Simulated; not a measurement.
# ZrSeS: from a guess to a relaxed structure, part 2 of 3

Aim: relax a trial structure of ZrSeS and see where it ends.

DFT PBE, scalar-relativistic, plane waves, PAW. The steps go on from the part before.

### 4 Spin check on a coarse mesh

File input.yaml:

```yaml
crystal:
  lattice:
    - [4.9816994468, 0.0, 0.0]
    - [-2.4908497234, 4.3142782749, 0.0]
    - [0.0, 0.0, 5.4708362001]
  atoms:
    - { symbol: Zr, position: [0.0, 0.0, 0.5], spin: 1.0 }
    - { symbol: Zr, position: [0.0, 0.0, 0.0], spin: 1.0 }
    - { symbol: Se, position: [0.3333333333, 0.6666666667, 0.5] }
    - { symbol: Se, position: [0.6666666667, 0.3333333333, 0.5] }
    - { symbol: S, position: [0.3333333333, 0.6666666667, 0.0] }
    - { symbol: S, position: [0.6666666667, 0.3333333333, 0.0] }
basis:
  ecutwfc: 420
kpoints:
  mp_grid: { grid: [6, 6, 4] }
hamiltonian:
  xc: pbe
scf:
  occupations: { method: gaussian, width: 0.1 }
  lower_state_search: "off"
output:
  forces: true
  stress: true
  eigenvalues: true
  populations: true
magnetization:
  spin_polarized: true
```

Run with:

```bash
$ dft run input.yaml --threads 1 --pin off --max-ram 2560MiB --backend cpu --events-out ev --progress --plain --runs-dir out
```

The log of the run, shortened:

```text
[...]
SCF converged after 16 iterations
Magnetization: 0.0000 μB (34.0000 up, 34.0000 down)
Absolute magnetization: 0.0000 μB (∫|ρ↑−ρ↓|, with the PAW one-centre terms)
Spin contamination: 0.0000 ħ² per cell (⟨S²⟩ above its minimum at these occupations)
[...]
        0.000000       0.000000      -0.213082
  P = ⅓ Tr σ = -0.1221 GPa (-1.221 kbar)
--- Band table (eV; the first three rows and the last of 42) ---
[...]
--- Löwdin populations: 6 sites ---
  site symbol       q [e]    m [muB]
     0     Zr     11.7149     0.0000
     1     Zr     11.5559     0.0000
     2     Se     15.9943     0.0000
     3     Se     15.9943     0.0000
     4      S      6.2115     0.0000
     5      S      6.2115     0.0000
  spilling = 0.004671 (of n_electrons = 68.000000)
```

Wall time 49 s (1 thread of AMD EPYC (Zen 3), shared host); peak memory 0.52 GiB.

Site by site:

| atom | Löwdin electrons |
| --- | --- |
| Zr1 | 11.71 |
| Zr2 | 11.56 |
| Se3 | 15.99 |
| Se4 | 15.99 |
| S5 | 6.21 |
| S6 | 6.21 |

The Löwdin counts miss 0.32 of the 68 electrons, which the atomic orbitals do not span, so they are no charges.

The same cell is solved with trial moments on Zr. The largest site moment that stays is 0.00 μB and the cell's total 0.00 μB. The workflow keeps spin only above 0.25 μB on a site, so the next run goes without spin.

### 5 Full relaxation

The end of the coarse run is made exact in the group found at a tolerance of 0.06 Å and reduced to its primitive cell.

File input.yaml:

```yaml
crystal:
  lattice:
    - [4.9816994468, 0.0, 0.0]
    - [-2.4908497234, 4.3142782749, 0.0]
    - [0.0, 0.0, 5.4708362001]
  atoms:
    - { symbol: Zr, position: [0.0, 0.0, 0.5] }
    - { symbol: Zr, position: [0.0, 0.0, 0.0] }
    - { symbol: Se, position: [0.3333333333, 0.6666666667, 0.5] }
    - { symbol: Se, position: [0.6666666667, 0.3333333333, 0.5] }
    - { symbol: S, position: [0.3333333333, 0.6666666667, 0.0] }
    - { symbol: S, position: [0.6666666667, 0.3333333333, 0.0] }
basis:
  ecutwfc: 420
kpoints:
  mp_grid: { grid: [12, 12, 8] }
hamiltonian:
  xc: pbe
scf:
  occupations: { method: gaussian, width: 0.1 }
output:
  forces: true
  stress: true
  eigenvalues: true
  write_density: true
  write_potential: true
  elf: true
  volumetric_format: npy
relax:
  adjacent_minimum: "off"
  f_tol: 0.01
  max_steps: 80
  cell: { stress_tol: 0.05 }
```

Run with:

```bash
$ dft run input.yaml --threads 1 --pin off --max-ram 2560MiB --backend cpu --events-out ev --progress --plain --runs-dir out
```

The log of the run:

```text
Warning: RAYON_NUM_THREADS=1 ignored (pool sized by the plan → 1); use --threads N
[... 10 set-up lines as earlier in the session ...]
Crystal: 6 atoms, lattice volume = 117.582 Å³
Basis set: ecut = 420 eV, 2305 PW (Γ), exchange–correlation on 72×72×80 points (8 copies of the dense FFT grid, shifted against one another)
Bands: 41, of which v1, the nominal top of the filled ones, is band 34 counted from 1 (33 counted from 0)
[... 1 set-up line as earlier in the session ...]
Space group: P6/mmm (ITA 191), of the structure as read, at distance tolerance 4.9e-5 Å
k-points: 95 of 1152
[... 10 set-up lines as earlier in the session ...]
SCF iter   1: F=—  HF=-21111.599772 eV  |F-HF|=—  |Δ(HF+E_count)|=         —  Δρ=9.07e-3  dr2=2.13e-1  ethr=1.77e-3  ⟨swp⟩=5.3  Hψ=14350  notcnv=0
preconditioner: auto → Kerker (q_TF=auto, 2.490 Å⁻¹)  [metal: Δε(μ)=0.019 eV  Ē_g=7.454 eV  σ=0.100 eV  W_gap=0.11  n_scr=22 (ndim 8)  ℏωp=19.4 eV  f_vac=0.000  D(μ)=5.03/eV (n_scr^D=52)]
SCF iter   2: F=—  HF=-21111.573411 eV  |F-HF|=—  |Δ(HF+E_count)|=   2.64e-2  Δρ=4.23e-3  dr2=1.70e-2  ethr=3.14e-4  ⟨swp⟩=1.2  Hψ=4680  notcnv=0  defer=27
SCF iter   3: F=—  HF=-21111.572521 eV  |F-HF|=—  |Δ(HF+E_count)|=   8.90e-4  Δρ=2.10e-3  dr2=4.69e-3  ethr=2.51e-5  ⟨swp⟩=1.1  Hψ=3772  notcnv=0  defer=27
SCF iter   4: F=—  HF=-21111.572571 eV  |F-HF|=—  |Δ(HF+E_count)|=   4.95e-5  Δρ=3.41e-4  dr2=9.56e-5  ethr=6.90e-6  ⟨swp⟩=2.1  Hψ=4990  notcnv=0  defer=27
SCF iter   5: F=—  HF=-21111.572630 eV  |F-HF|=—  |Δ(HF+E_count)|=   5.95e-5  Δρ=1.46e-4  dr2=2.31e-5  ethr=1.41e-7  ⟨swp⟩=2.0  Hψ=6811  notcnv=0  defer=33
SCF iter   6: F=—  HF=-21111.572636 eV  |F-HF|=—  |Δ(HF+E_count)|=   5.53e-6  Δρ=5.53e-5  dr2=4.93e-6  ethr=3.39e-8  ⟨swp⟩=2.5  Hψ=6777  notcnv=0  defer=36
SCF iter   7: F=—  HF=-21111.572636 eV  |F-HF|=—  |Δ(HF+E_count)|=   2.03e-7  Δρ=1.35e-5  dr2=2.49e-7  ethr=7.25e-9  ⟨swp⟩=2.0  Hψ=4758  notcnv=0  defer=36
SCF iter   8: F=-21111.572636 eV  HF=-21111.572636 eV  |F-HF|=9.74e-9  |Δ(HF+E_count)|=   4.22e-8  Δρ=3.59e-6  dr2=2.38e-8  ethr=1.47e-10  ⟨swp⟩=11.5  Hψ=24954  notcnv=0
SCF 1 converged in 8 iterations: F = -21111.572636 eV  dr2 = 2.38e-8
relax step   1: F+E_penalty+E_count = -21111.57263607 eV  Δ(F+E_penalty+E_count) = +0.000e0 eV  max|allowed force component| = 3.701e-17 eV/Å  Δτ_max = 0.0000 Å  P = +0.254 GPa  Ω = 117.582 Å³  (8 SCF iters, dr2 threshold 1.00e-7 eV, accepted)
[... from here on, the SCF cycles and remarks between the steps are left out ...]
relax step   2: F+E_penalty+E_count = -21111.64173818 eV  Δ(F+E_penalty+E_count) = -6.910e-2 eV  max|allowed force component| = 6.476e-17 eV/Å  Δτ_max = 0.0000 Å  P = +0.995 GPa  Ω = 117.728 Å³  energy of the carried Pulay correction = -3.237e-5 eV  (7 SCF iters, dr2 threshold 6.00e-7 eV, accepted)
relax step   3: F+E_penalty+E_count = -21111.75970951 eV  Δ(F+E_penalty+E_count) = -1.180e-1 eV  max|allowed force component| = 7.710e-18 eV/Å  Δτ_max = 0.0000 Å  P = +1.742 GPa  Ω = 119.672 Å³  energy of the carried Pulay correction = -2.469e-4 eV  (8 SCF iters, dr2 threshold 6.00e-7 eV, accepted)
relax step   4: F+E_penalty+E_count = -21111.76507773 eV  Δ(F+E_penalty+E_count) = -5.368e-3 eV  max|allowed force component| = 7.421e-17 eV/Å  Δτ_max = 0.0000 Å  P = -1.254 GPa  Ω = 124.094 Å³  energy of the carried Pulay correction = -6.354e-4 eV  (7 SCF iters, dr2 threshold 6.00e-7 eV, accepted)
relax step   5: F+E_penalty+E_count = -21111.77268628 eV  Δ(F+E_penalty+E_count) = -7.609e-3 eV  max|allowed force component| = 7.411e-17 eV/Å  Δτ_max = 0.0000 Å  P = -0.041 GPa  Ω = 122.389 Å³  energy of the carried Pulay correction = -4.892e-4 eV  (7 SCF iters, dr2 threshold 6.00e-7 eV, accepted)
relax step   6: F+E_penalty+E_count = -21111.77284899 eV  Δ(F+E_penalty+E_count) = -1.627e-4 eV  max|allowed force component| = 2.612e-17 eV/Å  Δτ_max = 0.0000 Å  P = +0.005 GPa  Ω = 122.451 Å³  energy of the carried Pulay correction = -4.959e-4 eV  (6 SCF iters, dr2 threshold 2.58e-8 eV, accepted)
relax step   7: F+E_penalty+E_count = -21111.77305822 eV  Δ(F+E_penalty+E_count) = -2.092e-4 eV  max|allowed force component| = 1.742e-16 eV/Å  Δτ_max = 0.0000 Å  P = +0.014 GPa  Ω = 122.558 Å³  energy of the carried Pulay correction = -5.065e-4 eV  (6 SCF iters, dr2 threshold 3.90e-8 eV, accepted)
relax step   8: F+E_penalty+E_count = -21111.77446358 eV  Δ(F+E_penalty+E_count) = -1.405e-3 eV  max|allowed force component| = 7.430e-17 eV/Å  Δτ_max = 0.0000 Å  P = +0.074 GPa  Ω = 122.792 Å³  energy of the carried Pulay correction = -5.302e-4 eV  (7 SCF iters, dr2 threshold 1.05e-7 eV, accepted)
relax step   9: F+E_penalty+E_count = -21111.78258855 eV  Δ(F+E_penalty+E_count) = -8.125e-3 eV  max|allowed force component| = 1.860e-17 eV/Å  Δτ_max = 0.0000 Å  P = +0.060 GPa  Ω = 123.386 Å³  energy of the carried Pulay correction = -5.879e-4 eV  (7 SCF iters, dr2 threshold 6.00e-7 eV, accepted)
relax step  10: F+E_penalty+E_count = -21111.84062379 eV  Δ(F+E_penalty+E_count) = -5.804e-2 eV  max|allowed force component| = 3.701e-17 eV/Å  Δτ_max = 0.0000 Å  P = +0.181 GPa  Ω = 124.828 Å³  energy of the carried Pulay correction = -7.300e-4 eV  (7 SCF iters, dr2 threshold 6.00e-7 eV, accepted)
relax step  11: F+E_penalty+E_count = -21112.02825038 eV  Δ(F+E_penalty+E_count) = -1.876e-1 eV  max|allowed force component| = 5.011e-17 eV/Å  Δτ_max = 0.0000 Å  P = +0.879 GPa  Ω = 127.788 Å³  energy of the carried Pulay correction = -1.020e-3 eV  (8 SCF iters, dr2 threshold 6.00e-7 eV, accepted)
relax step  12: F+E_penalty+E_count = -21112.12331394 eV  Δ(F+E_penalty+E_count) = -9.506e-2 eV  max|allowed force component| = 6.862e-17 eV/Å  Δτ_max = 0.0000 Å  P = +1.278 GPa  Ω = 131.084 Å³  energy of the carried Pulay correction = -1.329e-3 eV  (8 SCF iters, dr2 threshold 6.00e-7 eV, accepted)
relax step  13: F+E_penalty+E_count = -21112.15728233 eV  Δ(F+E_penalty+E_count) = -3.397e-2 eV  max|allowed force component| = 6.900e-17 eV/Å  Δτ_max = 0.0000 Å  P = +0.438 GPa  Ω = 135.382 Å³  energy of the carried Pulay correction = -1.701e-3 eV  (8 SCF iters, dr2 threshold 6.00e-7 eV, accepted)
relax step  14: F+E_penalty+E_count = -21112.15972241 eV  Δ(F+E_penalty+E_count) = -2.440e-3 eV  max|allowed force component| = 1.388e-17 eV/Å  Δτ_max = 0.0000 Å  P = -0.075 GPa  Ω = 137.116 Å³  energy of the carried Pulay correction = -1.846e-3 eV  (7 SCF iters, dr2 threshold 6.00e-7 eV, accepted)
relax step  15: F+E_penalty+E_count = -21112.15975986 eV  Δ(F+E_penalty+E_count) = -3.746e-5 eV  max|allowed force component| = 2.621e-17 eV/Å  Δτ_max = 0.0000 Å  P = -0.005 GPa  Ω = 136.999 Å³  energy of the carried Pulay correction = -1.837e-3 eV  (6 SCF iters, dr2 threshold 2.52e-8 eV, accepted)
relax step  16: F+E_penalty+E_count = -21112.21094641 eV  Δ(F+E_penalty+E_count) = -5.119e-2 eV  max|allowed force component| = 2.005e-17 eV/Å  Δτ_max = 0.0000 Å  P = +0.500 GPa  Ω = 136.999 Å³  stress off target by 1.35e0 GPa  SCF on the basis re-selected at this cell (its energy is not comparable with the rows above)  (9 SCF iters)
relax step  17: F+E_penalty+E_count = -21112.23643709 eV  Δ(F+E_penalty+E_count) = -2.549e-2 eV  max|allowed force component| = 1.927e-18 eV/Å  Δτ_max = 0.0000 Å  P = +0.064 GPa  Ω = 141.500 Å³  energy of the carried Pulay correction = -3.498e-4 eV  (8 SCF iters, dr2 threshold 6.00e-7 eV, accepted)
relax step  18: F+E_penalty+E_count = -21112.23689696 eV  Δ(F+E_penalty+E_count) = -4.599e-4 eV  max|allowed force component| = 7.267e-17 eV/Å  Δτ_max = 0.0000 Å  P = +0.001 GPa  Ω = 142.448 Å³  energy of the carried Pulay correction = -4.214e-4 eV  (7 SCF iters, dr2 threshold 1.36e-7 eV, accepted)
relax step  19: F+E_penalty+E_count = -21112.23696552 eV  Δ(F+E_penalty+E_count) = -6.856e-5 eV  max|allowed force component| = 4.992e-17 eV/Å  Δτ_max = 0.0000 Å  P = -0.001 GPa  Ω = 142.257 Å³  energy of the carried Pulay correction = -4.072e-4 eV  (7 SCF iters, dr2 threshold 1.10e-8 eV, accepted)
relax step  20: F+E_penalty+E_count = -21112.23742415 eV  Δ(F+E_penalty+E_count) = -4.586e-4 eV  max|allowed force component| = 4.568e-17 eV/Å  Δτ_max = 0.0000 Å  P = -0.001 GPa  Ω = 142.257 Å³  stress off target by 1.59e-3 GPa  SCF on the basis re-selected at this cell (its energy is not comparable with the rows above)  (8 SCF iters)
basis re-selected at this cell: Δ(F+E_penalty+E_count) = -4.586e-4 eV, ΔP = +0.001 GPa vs the last step (what re-selecting the basis moved, of the pressure what is left beyond the Pulay correction that the steps carried, after the strain that the cell walked since its last selection, with what the two solves' SCF thresholds leave and, on support functions, any second-order correction that the steps lacked; it is no measure of the basis error at this ecutwfc). The dense FFT grid was sized anew with the basis: this SCF ran on 32×32×50 points, the steps before it on 32×32×48, so part of this shift can come from that change (see relax.cell in the input reference). This SCF's stress stands 1.59e-3 GPa from its target on what of the cell is left free (relax.cell.stress_tol is 5.00e-2 GPa) and its largest allowed force component is 4.57e-17 eV/Å (relax.f_tol is 1.00e-2 eV/Å): within both
SCF converged after 8 iterations
Free energy (F): -21112.237424 eV
Harris-Foulkes:  -21112.237424 eV  (|F-HF|=7.28e-12)
Internal energy: -21112.219586 eV  (E = F + TS)
E sigma→0 (E₀):  -21112.228505 eV
Entropy (-TS):   -0.017838 eV (-2.973 meV/atom)
Fermi energy:    8.938871 eV
--- Per-component energies (eV) ---
  E_band       = -1038.193282
  E_kinetic    = 1112.218212
  E_local      = -7843.214055  (includes V_loc(G=0)·N_el)
  E_nonlocal   = -974.153033
  E_hartree    = 3575.341679
  E_xc         = -724.554903
  E_vxc        = -751.250121  (∫ρ·V_xc dr)
  E_paw        = -10930.783532  (= ΣΔE_a)
  E_vpaw       = 267.523443  (= ΣTr[D̂ρ^β])
  E_aug_tail   = -0.001115  (compensation charges beyond the density's cutoff)
  E_ewald      = -5327.072839
  E_smearing   = -0.017838  (= −TS)
  E_closure    = 0.000000  (closes the sum)
  Σ components = -21112.237424   (vs F -21112.237424, Δ=0.00e0)
--- Forces (eV/Å), atoms counted from 1 ---
  atom   1  Zr     0.00000000    -0.00000000     0.00000000
  atom   2  Zr     0.00000000    -0.00000000     0.00000000
  atom   3  Se     0.00000000     0.00000000     0.00000000
  atom   4  Se     0.00000000    -0.00000000     0.00000000
  atom   5  S     -0.00000000    -0.00000000     0.00000000
  atom   6  S     -0.00000000     0.00000000     0.00000000
  max |Σ_I F_I| component: 9.25e-18 eV/Å
--- Stress (GPa, compression-positive) ---
       -0.001588       0.000000       0.000000
       -0.000000      -0.001588       0.000000
        0.000000       0.000000       0.001301
  P = ⅓ Tr σ = -0.0006 GPa (-0.006 kbar)
--- Band table (eV; the first three rows and the last of 95) ---
  k-point 0: bands = ["-40.6220", "-40.4379", "-38.8042", "-38.8042", "-38.7924", "-38.7924", "-38.7594", "-38.7594", "-38.7530", "-38.7530", "-38.7524", "-38.7393", "-18.7592", "-18.5395", "-18.5161", "-18.5161", "-18.4351", "-18.4351", "-5.9122", "-4.6865", "-1.8641", "-1.2129", "3.1555", "3.1555", "3.9622", "3.9622", "4.2336", "7.1814", "7.6810", "8.0233", "8.1693", "8.1693", "8.6627", "8.6627", "9.3323", "9.3323", "9.9162", "10.8656", "10.8656", "12.0031", "13.4583"]
[... 3 lines left out ...]
--- Relaxed structure (18 steps of the walk, 18 accepted, 2 SCFs on fresh bases) ---
  F+E_penalty+E_count = -21112.23742415 eV   max|allowed force component| = 4.568e-17 eV/Å   (the final SCF, on the basis selected at the relaxed cell)
  cell:  # Å, volume = 142.2565 Å³
    - [4.758714287722985, 0.0, 0.0]
    - [-2.3793571438614927, 4.121167462520075, 0.0]
    - [0.0, 0.0, 7.253746539907037]
  atoms:
    - { symbol: Zr, position: [-1.1028293128900464e-34, -2.3707694658064377e-34, 0.5] }
    - { symbol: Zr, position: [-1.6940540399673284e-34, 4.283505340801629e-34, 0.0] }
    - { symbol: Se, position: [0.33333333333333337, 0.6666666666666667, 0.5] }
    - { symbol: Se, position: [0.6666666666666665, 0.33333333333333337, 0.5] }
    - { symbol: S, position: [0.33333333333333337, 0.6666666666666667, 0.0] }
    - { symbol: S, position: [0.6666666666666665, 0.33333333333333337, 0.0] }
```

It took 23 min on 1 thread of AMD EPYC (Zen 3), shared host; peak memory 0.71 GiB.

The steps of the relaxation:

| step | energy from step 1 (eV/cell) | largest force component (eV/Å) | pressure (GPa) | volume (Å³) |
| --- | --- | --- | --- | --- |
| 1 | 0.0000 | 0.0000 | 0.25 | 117.58 |
| 2 | -0.0691 | 0.0000 | 1.00 | 117.73 |
| 3 | -0.1871 | 0.0000 | 1.74 | 119.67 |
| 4 | -0.1924 | 0.0000 | -1.25 | 124.09 |
| 5 | -0.2000 | 0.0000 | -0.04 | 122.39 |
| 6 | -0.2002 | 0.0000 | 0.01 | 122.45 |
| 7 | -0.2004 | 0.0000 | 0.01 | 122.56 |
| 8 | -0.2018 | 0.0000 | 0.07 | 122.79 |
| 9 | -0.2100 | 0.0000 | 0.06 | 123.39 |
| 10 | -0.2680 | 0.0000 | 0.18 | 124.83 |
| 11 | -0.4556 | 0.0000 | 0.88 | 127.79 |
| 12 | -0.5507 | 0.0000 | 1.28 | 131.08 |
| 13 | -0.5846 | 0.0000 | 0.44 | 135.38 |
| 14 | -0.5871 | 0.0000 | -0.08 | 137.12 |
| 15 | -0.5871 | 0.0000 | -0.01 | 137.00 |
| 16 | -0.6383 | 0.0000 | 0.50 | 137.00 |
| 17 | -0.6638 | 0.0000 | 0.06 | 141.50 |
| 18 | -0.6643 | 0.0000 | 0.00 | 142.45 |
| 19 | -0.6643 | 0.0000 | 0.00 | 142.26 |
| 20 | -0.6648 | 0.0000 | 0.00 | 142.26 |

Step 1 is the start. Steps 16, 20 each repeat the geometry before them on a plane-wave basis chosen anew, so the energy can jump there without any move.

|  | before | after | change |
| --- | --- | --- | --- |
| a (Å) | 4.982 | 4.759 | -4.5 % |
| b (Å) | 4.982 | 4.759 | -4.5 % |
| c (Å) | 5.471 | 7.254 | +32.6 % |
| volume (Å³/atom) | 19.60 | 23.71 | +21.0 % |
| shortest distance (Å) | 2.735 | 2.747 | +0.4 % |
| space group (0.01 Å) | P6/mmm | P6/mmm | same |

The end holds layers, chains or molecules that no bond joins, and this functional has no dispersion term, so the space between them comes out too large.

Forces and stress were held to the start's 24 operations: a distortion of lower symmetry was not tested.

Density in a lattice plane of the grid's cell (edges 4.76 and 4.76 Å, at 0.000 of the third edge), which holds Zr and S.

Ten even steps from ' ' (0.13 e/Å³) to '@' (4.18 e/Å³):
```
%%@@%%==..                            ::++%%@@%%
@@##==..              ..              ::++%%@@@@
++--..        ..............          ::==******
..        ....::::::::::::....        ..::----::
        ....::::......::::....            ..    
        ..::::..    ..::::..                    
      ....::..      ::::..                      
      ..::::........::..                        
      ..::::::::::::..            ..........    
      ....::::::....          ....::::::....    
      ..........            ..::::::::::::..    
                          ..::........::::..    
                        ..::::      ..::....    
                      ..::::..    ..::::..      
      ..            ....::::......::::....      
..::----::..        ....::::::::::::....        
++******==::          ..............        ..--
@@@@@@%%++::              ..              ..==##
%%%%@@%%++::                            ..==%%@@
**%%@@##--..                          ..--##@@%%
```
Columns run along the first of these edges and rows up along the second, over one cell in 24 and 20 even steps from the bottom left corner. Atoms in the plane (fractional): Zr at (1.00, 0.00), S at (0.33, 0.67), S at (0.67, 0.33).

ELF in the same plane.

Values, 12 rows by 12 columns:
```
0.67 0.82 0.29 0.32 0.56 0.56 0.56 0.56 0.31 0.29 0.82 0.68
0.75 0.29 0.40 0.84 0.84 0.74 0.84 0.84 0.40 0.29 0.75 0.82
0.14 0.32 0.84 0.88 0.40 0.41 0.88 0.84 0.32 0.15 0.29 0.29
0.21 0.56 0.84 0.40 0.02 0.40 0.83 0.56 0.21 0.32 0.40 0.31
0.21 0.56 0.74 0.41 0.40 0.74 0.56 0.21 0.56 0.84 0.84 0.56
0.19 0.56 0.84 0.88 0.83 0.56 0.19 0.56 0.83 0.88 0.84 0.56
0.21 0.56 0.84 0.84 0.56 0.21 0.56 0.74 0.40 0.41 0.74 0.56
0.21 0.31 0.40 0.32 0.21 0.56 0.83 0.40 0.02 0.40 0.84 0.56
0.14 0.29 0.29 0.15 0.32 0.84 0.88 0.41 0.40 0.88 0.84 0.32
0.75 0.82 0.75 0.29 0.40 0.84 0.84 0.74 0.84 0.84 0.40 0.29
0.67 0.68 0.82 0.29 0.31 0.56 0.56 0.56 0.56 0.32 0.29 0.82
0.00 0.67 0.75 0.14 0.21 0.21 0.19 0.21 0.21 0.14 0.75 0.67
```
Columns run along the first of these edges and rows up along the second, over one cell in 12 and 12 even steps from the bottom left corner. Atoms in the plane (fractional): Zr at (1.00, 0.00), S at (0.33, 0.67), S at (0.67, 0.33).

Both are smooth fields of the valence electrons: close to the nuclei they are not physical.

The highest ELF values outside the cores: 0.90 in the shell around S, 0.9 Å from S; 0.88 beside S, off the lines to its neighbours, 0.9 Å from S; 0.82 in the shell around Se, 0.9 Å from Se.

### 6 The same system, input altered

File input.yaml:

```yaml
crystal:
  lattice:
    - [4.7587142877, 0.0, 0.0]
    - [-2.3793571439, 4.1211674625, 0.0]
    - [0.0, 0.0, 7.2537465399]
  atoms:
    - { symbol: Zr, position: [0.0, 0.0, 0.5] }
    - { symbol: Zr, position: [0.0, 0.0, 0.0] }
    - { symbol: Se, position: [0.3333333333, 0.6666666667, 0.5] }
    - { symbol: Se, position: [0.6666666667, 0.3333333333, 0.5] }
    - { symbol: S, position: [0.3333333333, 0.6666666667, 0.0] }
    - { symbol: S, position: [0.6666666667, 0.3333333333, 0.0] }
basis:
  ecutwfc: 420
kpoints:
  mp_grid: { grid: [12, 12, 8] }
hamiltonian:
  xc: pbe
scf:
  occupations: { method: methfessel_paxton, width: 5.0 }
  max_iter: 60
output:
  forces: true
  eigenvalues: true
  stress: true
```

Run with:

```bash
$ dft run input.yaml --threads 1 --pin off --max-ram 2560MiB --backend cpu --events-out ev --progress --plain --runs-dir out
```

The log of the run, shortened:

```text
Warning: RAYON_NUM_THREADS=1 ignored (pool sized by the plan → 1); use --threads N
band count auto-derived: 93 (N_el = 68.0; filled up to band 34; 41 by the electrons, moments and atoms)
[...]
[... 3 set-up lines as earlier in the session ...]
[...]
  atom   3  Se     0.00000000     0.00000000     0.00000000
  atom   4  Se     0.00000000     0.00000000    -0.00000000
  atom   5  S      0.00000000     0.00000000     0.00000000
  atom   6  S     -0.00000000    -0.00000000    -0.00000000
[...]
--- Stress (GPa, compression-positive) ---
        6.290037      -0.000000       0.000000
        0.000000       6.290037       0.000000
        0.000000       0.000000      -1.888432
  P = ⅓ Tr σ = 3.5639 GPa (35.639 kbar)
--- Band table (eV; the first three rows and the last of 95) ---
[...]
```

It took 2 min on 1 thread of AMD EPYC (Zen 3), shared host; peak memory 1.1 GiB.

### 7 Checking the result

This run ends as converged. That alone doesn't make the input a sound one.

Look at the input: scf.occupations.method is methfessel_paxton; scf.occupations.width is 5.0. A smearing this wide moves electrons out of filled levels into empty ones.

To undo it: set scf.occupations.method to gaussian and scf.occupations.width to 0.1.

| run | ending | energy change | pressure (GPa) | gap (eV) | force (eV/Å) | cycles | time |
| --- | --- | --- | --- | --- | --- | --- | --- |
| step 5 | converged | 0 | 0.0 | 0.00 | 0.00 | - | 23 min |
| altered | converged | -52.0 meV/atom (σ→0) | 3.6 | 0.00 | 0.00 | 8 | 2 min |

Changing the smearing moves the energy by -52.0 meV/atom (σ→0 values), and the pressure goes from 0.0 to 3.6 GPa.

[end of part 2 of 3]
